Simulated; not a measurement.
# HfZr4C3: testing the lowest cell of a search, part 3 of 4

A search for HfZr4C3 left this cell lowest. How does it stand further tests, what are its properties?

DFT PBE, scalar-relativistic, plane waves, PAW. Earlier steps stand in the parts before.

## (5) Volume × 0.97

Input file input.yaml:

```yaml
crystal:
  lattice:
    - [1.6501557524, 0.9527178679, 13.2889632357]
    - [-1.6501557524, 0.9527178679, 13.2889632357]
    - [0.0, -1.9054357358, 13.2889632357]
  atoms:
    - { symbol: Zr, position: [0.3968923589, 0.3968923589, 0.3968923589] }
    - { symbol: Zr, position: [0.6031076411, 0.6031076411, 0.6031076411] }
    - { symbol: Zr, position: [0.1977066691, 0.1977066691, 0.1977066691] }
    - { symbol: Zr, position: [0.8022933309, 0.8022933309, 0.8022933309] }
    - { symbol: Hf, position: [0.0, 0.0, 0.0] }
    - { symbol: C, position: [0.7006117138, 0.7006117138, 0.7006117138] }
    - { symbol: C, position: [0.2993882862, 0.2993882862, 0.2993882862] }
    - { symbol: C, position: [0.5, 0.5, 0.5] }
basis:
  ecutwfc: 420
kpoints:
  mp_grid: { grid: [12, 12, 12] }
hamiltonian:
  xc: pbe
scf:
  occupations: { method: gaussian, width: 0.1 }
output:
  forces: true
  stress: true
  eigenvalues: true
relax:
  adjacent_minimum: "off"
  f_tol: 0.01
  max_steps: 30
  cell: { stress_tol: 0.1, fix: [volume] }
```

Launch:

```bash
> dft run input.yaml --threads 1 --pin off --max-ram 2560MiB --backend cpu --events-out ev --progress --plain --runs-dir out
```

Log:

```text
Warning: RAYON_NUM_THREADS=4 ignored (pool sized by the plan → 1); use --threads N
basis.fft_grid_basis auto: the FFT boxes are laid along the combinations [[1, 0, -1], [0, 1, -1], [0, 0, 1]] of the cell's own vectors, 3.300, 3.300 and 13.425 Å long. The dense box has 24×24×90 points. Along the cell's own vectors, as sized, it would have 90×90×90, 14.06 times as many. Of the 12 symmetry operations that the crystal satisfies within crystal.symmetry.tolerance (time reversal apart; of a slab, those that keep its plane) the dense box along the cell's own vectors carries 12, and the one as laid loses 8 of those. basis.fft_grid_basis: typed keeps the cell's own vectors: state it where this run's energies or levels are differenced outside the engine with another run's, or held beside a run that keeps those vectors.
Engine: dft, aarch64-unknown-linux-gnu
Pseudopotentials: kind: paw
Pseudopotential: Zr, paw, valence charge 12, recommended cutoff 420 eV (normal), Zr.paw
Pseudopotential: Hf, paw, valence charge 26, recommended cutoff 420 eV (normal), Hf.paw
Pseudopotential: C, paw, valence charge 4, recommended cutoff 420 eV (normal), C.paw
Functional definition: PBE
  parameter kappa = 0.804
  parameter beta = 0.06672455060314922
  exchange = pbe_x(kappa = kappa, mu = beta*pi^2/3)
  correlation = pbe_c(beta = beta)
Crystal: 8 atoms, lattice volume = 125.352 Å³
Basis set: ecut = 420 eV, 2499 PW (Γ), FFT grids on a1−a3, a2−a3, a3, exchange–correlation on 48×48×180 points (8 copies of the dense FFT grid, shifted against one another)
Bands: 52, of which v1, the nominal top of the filled ones, is band 43 counted from 1 (42 counted from 0)
Symmetry: 12 space group operations
Space group: R-3m (ITA 166), of the structure as read, at distance tolerance 5.0e-5 Å
k-points: 189 of 1728
Non-local potential: Zr, projectors of the file, l = 0: 3, l = 1: 2, l = 2: 2, l = 3: 2
Non-local potential: Hf, projectors of the file, l = 0: 3, l = 1: 2, l = 2: 2, l = 3: 3
Non-local potential: C, projectors of the file, l = 0: 2, l = 1: 2, l = 2: 1
PAW form: soft (Blöchl's): semilocal exchange-correlation on the pseudo side does not see the compensation charge
PAW one-centre angular grid: Zr, 590 points (default); XC on 64 Gauss nodes
PAW one-centre angular grid: Hf, 590 points (default); XC on 64 Gauss nodes
PAW one-centre angular grid: C, 110 points (default); XC on 64 Gauss nodes
Initial density: superposition of atomic densities (neutral atoms: chi_scale 0, normalization atom), corrected by the library's trained network
Initial wavefunctions: pseudopotential atomic-orbital guess
Functional: x = pbe(κ = 0.804, μ = 0.2195149727645171), c = pbe(β = 0.06672455060314922)
SCF iter   1: F=—  HF=-33215.199996 eV  |F-HF|=—  |Δ(HF+E_count)|=         —  Δρ=6.63e-3  dr2=6.27e-1  ethr=1.77e-3  ⟨swp⟩=5.1  Hψ=33136  notcnv=0
preconditioner: auto → Kerker (q_TF=auto, 2.562 Å⁻¹)  [metal: Δε(μ)=0.011 eV  Ē_g=15.330 eV  σ=0.100 eV  W_gap=0.06  n_scr=46 (ndim 8)  ℏωp=27.7 eV  f_vac=0.000  D(μ)=3.04/eV (n_scr^D=8)]
SCF iter   2: F=—  HF=-33215.177350 eV  |F-HF|=—  |Δ(HF+E_count)|=   2.26e-2  Δρ=4.11e-3  dr2=2.76e-1  ethr=7.29e-4  ⟨swp⟩=1.0  Hψ=11340  notcnv=0  defer=1
SCF iter   3: F=—  HF=-33215.159540 eV  |F-HF|=—  |Δ(HF+E_count)|=   1.78e-2  Δρ=1.17e-3  dr2=1.30e-2  ethr=3.21e-4  ⟨swp⟩=1.3  Hψ=9394  notcnv=0  defer=1
SCF iter   4: F=—  HF=-33215.157678 eV  |F-HF|=—  |Δ(HF+E_count)|=   1.86e-3  Δρ=7.35e-4  dr2=1.78e-3  ethr=1.52e-5  ⟨swp⟩=2.0  Hψ=16546  notcnv=0  defer=1
SCF iter   5: F=—  HF=-33215.157256 eV  |F-HF|=—  |Δ(HF+E_count)|=   4.23e-4  Δρ=2.86e-4  dr2=1.59e-4  ethr=2.07e-6  ⟨swp⟩=2.0  Hψ=16250  notcnv=0  defer=1
SCF iter   6: F=—  HF=-33215.157210 eV  |F-HF|=—  |Δ(HF+E_count)|=   4.54e-5  Δρ=9.06e-5  dr2=2.34e-5  ethr=1.84e-7  ⟨swp⟩=2.0  Hψ=13653  notcnv=0  defer=1
SCF iter   7: F=—  HF=-33215.157232 eV  |F-HF|=—  |Δ(HF+E_count)|=   2.20e-5  Δρ=3.52e-5  dr2=2.99e-6  ethr=2.72e-8  ⟨swp⟩=2.0  Hψ=17863  notcnv=0  defer=360
SCF iter   8: F=—  HF=-33215.157232 eV  |F-HF|=—  |Δ(HF+E_count)|=   5.46e-7  Δρ=1.07e-5  dr2=2.31e-7  ethr=3.47e-9  ⟨swp⟩=2.0  Hψ=13636  notcnv=0  defer=360
SCF iter   9: F=-33215.157232 eV  HF=-33215.157232 eV  |F-HF|=3.02e-8  |Δ(HF+E_count)|=   1.33e-8  Δρ=4.34e-6  dr2=3.08e-8  ethr=1.16e-10  ⟨swp⟩=9.9  Hψ=38658  notcnv=0
SCF 1 converged in 9 iterations: F = -33215.157232 eV  dr2 = 3.08e-8
relax step   1: F+E_penalty+E_count = -33215.15723178 eV  Δ(F+E_penalty+E_count) = +0.000e0 eV  max|allowed force component| = 3.582e-1 eV/Å  Δτ_max = 0.0000 Å  P = +5.678 GPa  Ω = 125.352 Å³  fix = [volume]  reactions: volume +5.678 GPa  (9 SCF iters, dr2 threshold 1.00e-7 eV, accepted)
Basis set: ecut = 420 eV, 2493 PW (Γ), FFT grids on a1−a3, a2−a3, a3, exchange–correlation on 48×48×180 points (8 copies of the dense FFT grid, shifted against one another)
Initial density: handed on by an earlier stage of this run
Initial wavefunctions: those handed on with the density
iter 1 solved again at ethr=9.16e-4 eV; its pass at ethr=3.10e-3 eV (dr2=7.88e-1 eV) is discarded
SCF iter   1: F=—  HF=-33215.199192 eV  |F-HF|=—  |Δ(HF+E_count)|=         —  Δρ=1.16e-2  dr2=8.12e-1  ethr=9.16e-4  ⟨swp⟩=1.1  Hψ=48028  notcnv=0
preconditioner: auto → Kerker (q_TF=auto, 2.562 Å⁻¹)  [metal: Δε(μ)=0.009 eV  Ē_g=15.137 eV  σ=0.100 eV  W_gap=0.05  n_scr=46 (ndim 8)  ℏωp=27.7 eV  f_vac=0.000  D(μ)=4.40/eV (n_scr^D=40)]
SCF iter   2: F=—  HF=-33215.127887 eV  |F-HF|=—  |Δ(HF+E_count)|=   7.13e-2  Δρ=4.80e-3  dr2=2.27e-1  ethr=9.16e-4  ⟨swp⟩=1.7  Hψ=10525  notcnv=0
SCF iter   3: F=—  HF=-33215.103183 eV  |F-HF|=—  |Δ(HF+E_count)|=   2.47e-2  Δρ=1.95e-3  dr2=5.04e-2  ethr=2.64e-4  ⟨swp⟩=1.1  Hψ=9846  notcnv=0
SCF iter   4: F=—  HF=-33215.097599 eV  |F-HF|=—  |Δ(HF+E_count)|=   5.58e-3  Δρ=8.66e-4  dr2=2.23e-3  ethr=5.86e-5  ⟨swp⟩=2.0  Hψ=12068  notcnv=0  defer=5
SCF iter   5: F=—  HF=-33215.097110 eV  |F-HF|=—  |Δ(HF+E_count)|=   4.89e-4  Δρ=4.13e-4  dr2=5.16e-4  ethr=2.59e-6  ⟨swp⟩=2.0  Hψ=17418  notcnv=0  defer=6
SCF iter   6: F=—  HF=-33215.096926 eV  |F-HF|=—  |Δ(HF+E_count)|=   1.84e-4  Δρ=1.98e-4  dr2=5.73e-5  ethr=6.00e-7  ⟨swp⟩=2.0  Hψ=17566  notcnv=0  defer=6
SCF iter   7: F=—  HF=-33215.096915 eV  |F-HF|=—  |Δ(HF+E_count)|=   1.18e-5  Δρ=5.20e-5  dr2=8.19e-6  ethr=6.66e-8  ⟨swp⟩=2.0  Hψ=17553  notcnv=0  defer=6
SCF iter   8: F=—  HF=-33215.096914 eV  |F-HF|=—  |Δ(HF+E_count)|=   2.56e-7  Δρ=2.68e-5  dr2=1.77e-6  ethr=9.53e-9  ⟨swp⟩=2.0  Hψ=17573  notcnv=0  defer=6
SCF iter   9: F=-33215.096914 eV  HF=-33215.096914 eV  |F-HF|=1.27e-7  |Δ(HF+E_count)|=   4.55e-7  Δρ=6.80e-6  dr2=1.07e-7  ethr=9.30e-10  ⟨swp⟩=10.1  Hψ=39275  notcnv=0
SCF 2 converged in 9 iterations: F = -33215.096914 eV  dr2 = 1.07e-7
relax step   2: F+E_penalty+E_count = -33215.09691383 eV  Δ(F+E_penalty+E_count) = +6.032e-2 eV  max|allowed force component| = 7.288e-1 eV/Å  Δτ_max = 0.0927 Å  P = +2.079 GPa  Ω = 125.352 Å³  energy of the carried Pulay correction = +7.080e-17 eV  fix = [volume]  (9 SCF iters, dr2 threshold 8.00e-7 eV, rejected (line search))
iter 1 solved again at ethr=4.24e-4 eV; its pass at ethr=3.10e-3 eV (dr2=3.64e-1 eV) is discarded
SCF iter   1: F=—  HF=-33215.219482 eV  |F-HF|=—  |Δ(HF+E_count)|=         —  Δρ=7.69e-3  dr2=3.58e-1  ethr=4.24e-4  ⟨swp⟩=1.0  Hψ=40408  notcnv=0
preconditioner: auto → Kerker (q_TF=auto, 2.562 Å⁻¹)  [metal: Δε(μ)=0.004 eV  Ē_g=15.322 eV  σ=0.100 eV  W_gap=0.02  n_scr=46 (ndim 8)  ℏωp=27.7 eV  f_vac=0.000  D(μ)=3.07/eV (n_scr^D=8)]
SCF iter   2: F=—  HF=-33215.187492 eV  |F-HF|=—  |Δ(HF+E_count)|=   3.20e-2  Δρ=3.40e-3  dr2=1.18e-1  ethr=4.17e-4  ⟨swp⟩=1.4  Hψ=10023  notcnv=0
SCF iter   3: F=—  HF=-33215.174791 eV  |F-HF|=—  |Δ(HF+E_count)|=   1.27e-2  Δρ=1.24e-3  dr2=2.36e-2  ethr=1.37e-4  ⟨swp⟩=1.4  Hψ=9957  notcnv=0
SCF iter   4: F=—  HF=-33215.172274 eV  |F-HF|=—  |Δ(HF+E_count)|=   2.52e-3  Δρ=5.56e-4  dr2=7.34e-4  ethr=2.75e-5  ⟨swp⟩=2.0  Hψ=10978  notcnv=0
SCF iter   5: F=—  HF=-33215.172136 eV  |F-HF|=—  |Δ(HF+E_count)|=   1.38e-4  Δρ=2.54e-4  dr2=1.98e-4  ethr=8.54e-7  ⟨swp⟩=2.0  Hψ=18185  notcnv=0  defer=1
SCF iter   6: F=—  HF=-33215.172044 eV  |F-HF|=—  |Δ(HF+E_count)|=   9.24e-5  Δρ=1.14e-4  dr2=2.60e-5  ethr=2.31e-7  ⟨swp⟩=2.0  Hψ=17746  notcnv=0  defer=1
SCF iter   7: F=—  HF=-33215.172027 eV  |F-HF|=—  |Δ(HF+E_count)|=   1.63e-5  Δρ=3.90e-5  dr2=3.13e-6  ethr=3.03e-8  ⟨swp⟩=2.0  Hψ=17817  notcnv=0  defer=1
SCF iter   8: F=—  HF=-33215.172026 eV  |F-HF|=—  |Δ(HF+E_count)|=   1.18e-6  Δρ=1.52e-5  dr2=6.02e-7  ethr=3.64e-9  ⟨swp⟩=2.0  Hψ=17699  notcnv=0  defer=1
SCF iter   9: F=—  HF=-33215.172026 eV  |F-HF|=—  |Δ(HF+E_count)|=   1.43e-7  Δρ=4.77e-6  dr2=4.80e-8  ethr=7.01e-10  ⟨swp⟩=2.0  Hψ=13932  notcnv=0  defer=1
SCF iter  10: F=—  HF=-33215.172026 eV  |F-HF|=—  |Δ(HF+E_count)|=   2.35e-9  Δρ=1.98e-6  dr2=7.43e-9  ethr=5.58e-11  ⟨swp⟩=2.0  Hψ=17392  notcnv=0  defer=1
SCF iter  11: F=—  HF=-33215.172026 eV  |F-HF|=—  |Δ(HF+E_count)|=   3.40e-9  Δρ=4.51e-7  dr2=4.66e-10  ethr=8.64e-12  ⟨swp⟩=2.0  Hψ=17817  notcnv=0  defer=1
SCF iter  12: F=-33215.172026 eV  HF=-33215.172026 eV  |F-HF|=2.18e-11  |Δ(HF+E_count)|=  2.18e-11  Δρ=1.34e-7  dr2=3.85e-11  ethr=1.00e-12  ⟨swp⟩=7.1  Hψ=33755  notcnv=0
SCF 3 converged in 12 iterations: F = -33215.172026 eV  dr2 = 3.85e-11
relax step   3: F+E_penalty+E_count = -33215.17202586 eV  Δ(F+E_penalty+E_count) = -1.479e-2 eV  max|allowed force component| = 6.161e-2 eV/Å  Δτ_max = 0.0277 Å  P = +4.428 GPa  Ω = 125.352 Å³  fix = [volume]  reactions: volume +4.428 GPa  (12 SCF iters, accepted)
[... 8 lines left out ...]
relax step   4: F+E_penalty+E_count = -33215.17230464 eV  Δ(F+E_penalty+E_count) = -2.788e-4 eV  max|allowed force component| = 3.141e-2 eV/Å  Δτ_max = 0.0022 Å  P = +4.419 GPa  Ω = 125.352 Å³  energy of the carried Pulay correction = +3.540e-17 eV  fix = [volume]  reactions: volume +4.419 GPa  (5 SCF iters, dr2 threshold 2.37e-7 eV, accepted)
iter 1 solved again at ethr=7.56e-7 eV; its pass at ethr=3.10e-3 eV (dr2=6.50e-4 eV) is discarded
SCF iter   1: F=—  HF=-33215.172407 eV  |F-HF|=—  |Δ(HF+E_count)|=         —  Δρ=2.13e-4  dr2=6.42e-4  ethr=7.56e-7  ⟨swp⟩=1.0  Hψ=35147  notcnv=0
preconditioner: auto → Kerker (q_TF=auto, 2.562 Å⁻¹)  [metal: Δε(μ)=0.000 eV  Ē_g=15.249 eV  σ=0.100 eV  W_gap=0.00  n_scr=46 (ndim 8)  ℏωp=27.7 eV  f_vac=0.000  D(μ)=3.52/eV (n_scr^D=20)]
SCF iter   2: F=—  HF=-33215.172383 eV  |F-HF|=—  |Δ(HF+E_count)|=   2.32e-5  Δρ=1.13e-4  dr2=2.25e-4  ethr=7.46e-7  ⟨swp⟩=1.0  Hψ=9828  notcnv=0
SCF iter   3: F=—  HF=-33215.172369 eV  |F-HF|=—  |Δ(HF+E_count)|=   1.42e-5  Δρ=3.04e-5  dr2=1.27e-5  ethr=2.61e-7  ⟨swp⟩=1.0  Hψ=9830  notcnv=0
SCF iter   4: F=—  HF=-33215.172355 eV  |F-HF|=—  |Δ(HF+E_count)|=   1.43e-5  Δρ=1.60e-5  dr2=7.26e-7  ethr=1.48e-8  ⟨swp⟩=2.0  Hψ=12493  notcnv=0
SCF iter   5: F=—  HF=-33215.172355 eV  |F-HF|=—  |Δ(HF+E_count)|=   3.17e-7  Δρ=6.64e-6  dr2=1.50e-7  ethr=8.44e-10  ⟨swp⟩=2.0  Hψ=17824  notcnv=0
SCF iter   6: F=-33215.172355 eV  HF=-33215.172355 eV  |F-HF|=3.06e-9  |Δ(HF+E_count)|=   4.44e-8  Δρ=2.47e-6  dr2=8.36e-9  ethr=7.17e-11  ⟨swp⟩=5.1  Hψ=34182  notcnv=0
SCF 5 converged in 6 iterations: F = -33215.172355 eV  dr2 = 8.36e-9
relax step   5: F+E_penalty+E_count = -33215.17235451 eV  Δ(F+E_penalty+E_count) = -4.987e-5 eV  max|allowed force component| = 1.317e-2 eV/Å  Δτ_max = 0.0022 Å  P = +4.422 GPa  Ω = 125.352 Å³  energy of the carried Pulay correction = +3.540e-17 eV  fix = [volume]  reactions: volume +4.422 GPa  (6 SCF iters, dr2 threshold 6.17e-8 eV, accepted)
iter 1 solved again at ethr=2.54e-7 eV; its pass at ethr=3.10e-3 eV (dr2=2.19e-4 eV) is discarded
SCF iter   1: F=—  HF=-33215.172392 eV  |F-HF|=—  |Δ(HF+E_count)|=         —  Δρ=1.03e-4  dr2=2.15e-4  ethr=2.54e-7  ⟨swp⟩=1.0  Hψ=35245  notcnv=0
preconditioner: auto → Kerker (q_TF=auto, 2.562 Å⁻¹)  [metal: Δε(μ)=0.001 eV  Ē_g=15.250 eV  σ=0.100 eV  W_gap=0.00  n_scr=46 (ndim 8)  ℏωp=27.7 eV  f_vac=0.000  D(μ)=3.49/eV (n_scr^D=20)]
SCF iter   2: F=—  HF=-33215.172387 eV  |F-HF|=—  |Δ(HF+E_count)|=   5.31e-6  Δρ=5.11e-5  dr2=7.79e-5  ethr=2.50e-7  ⟨swp⟩=1.0  Hψ=9828  notcnv=0
SCF iter   3: F=—  HF=-33215.172375 eV  |F-HF|=—  |Δ(HF+E_count)|=   1.20e-5  Δρ=1.50e-5  dr2=3.57e-6  ethr=9.05e-8  ⟨swp⟩=1.0  Hψ=9828  notcnv=0
SCF iter   4: F=—  HF=-33215.172371 eV  |F-HF|=—  |Δ(HF+E_count)|=   3.68e-6  Δρ=9.60e-6  dr2=2.76e-7  ethr=4.15e-9  ⟨swp⟩=2.0  Hψ=13045  notcnv=0
SCF iter   5: F=—  HF=-33215.172371 eV  |F-HF|=—  |Δ(HF+E_count)|=   1.03e-7  Δρ=3.46e-6  dr2=3.77e-8  ethr=3.20e-10  ⟨swp⟩=2.0  Hψ=17713  notcnv=0
```

It took 6.7 min on 1 thread of Arm Neoverse V2, shared host.

The run hit its time limit, so its numbers aren't used.

[end of part 3 of 4]
